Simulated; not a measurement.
# Fe3Si (Gupeiite): the cost of one run

Program: an electronic-structure code. Level of theory: DFT PBE, scalar-relativistic, plane waves, PAW. These are calculated values, not measurements.

## Step 1: The system as given

Symmetry: Fm-3m, No. 225, cubic system. The conventional cell has a = 5.655 Å, b = 5.655 Å, c = 5.655 Å, α = 90.00°, β = 90.00°, γ = 90.00°. Fe (site symmetry m-3m) has 8 Fe at 2.45 Å as nearest neighbours. Fe (site symmetry -43m) is surrounded by 4 Fe at 2.45 Å and 4 Si at 2.45 Å. Si (site symmetry m-3m) has 8 Fe at 2.45 Å as nearest neighbours.

Structure file:

```
Fe Si
1.0
     0.00000    2.82750    2.82750
     2.82750    0.00000    2.82750
     2.82750    2.82750    0.00000
Fe Si
3 1
Direct
  0.50000 0.50000 0.50000
  0.25000 0.25000 0.25000
  0.75000 0.75000 0.75000
  0.00000 0.00000 0.00000
```

Starting moments: Fe 2.50 μB.

## Step 2: First run, at the start cell

input.yaml reads:

```yaml
crystal:
  lattice:
    - [0.0, 2.8275, 2.8275]
    - [2.8275, 0.0, 2.8275]
    - [2.8275, 2.8275, 0.0]
  atoms:
    - { symbol: Fe, position: [0.5, 0.5, 0.5], spin: 2.5 }
    - { symbol: Fe, position: [0.25, 0.25, 0.25], spin: 2.5 }
    - { symbol: Fe, position: [0.75, 0.75, 0.75], spin: 2.5 }
    - { symbol: Si, position: [0.0, 0.0, 0.0] }
basis:
  ecutwfc: 420
  ecutrho_ratio: 4
kpoints:
  mp_grid: { grid: [12, 12, 12] }
hamiltonian:
  xc: pbe
scf:
  occupations: { method: gaussian, width: 0.05 }
output:
  forces: true
  stress: true
  eigenvalues: true
  populations: true
magnetization:
  spin_polarized: true
```

Started as:

```sh
> dft run input.yaml --threads 2 --pin off --max-ram 5120MiB --backend cpu --events-out ev --progress --plain --runs-dir out
```

**Question.** How long does this run take on 2 threads of Arm Neoverse V1, shared host, and how much memory does it need?

About 15 s, with a peak of 0.5 GiB.
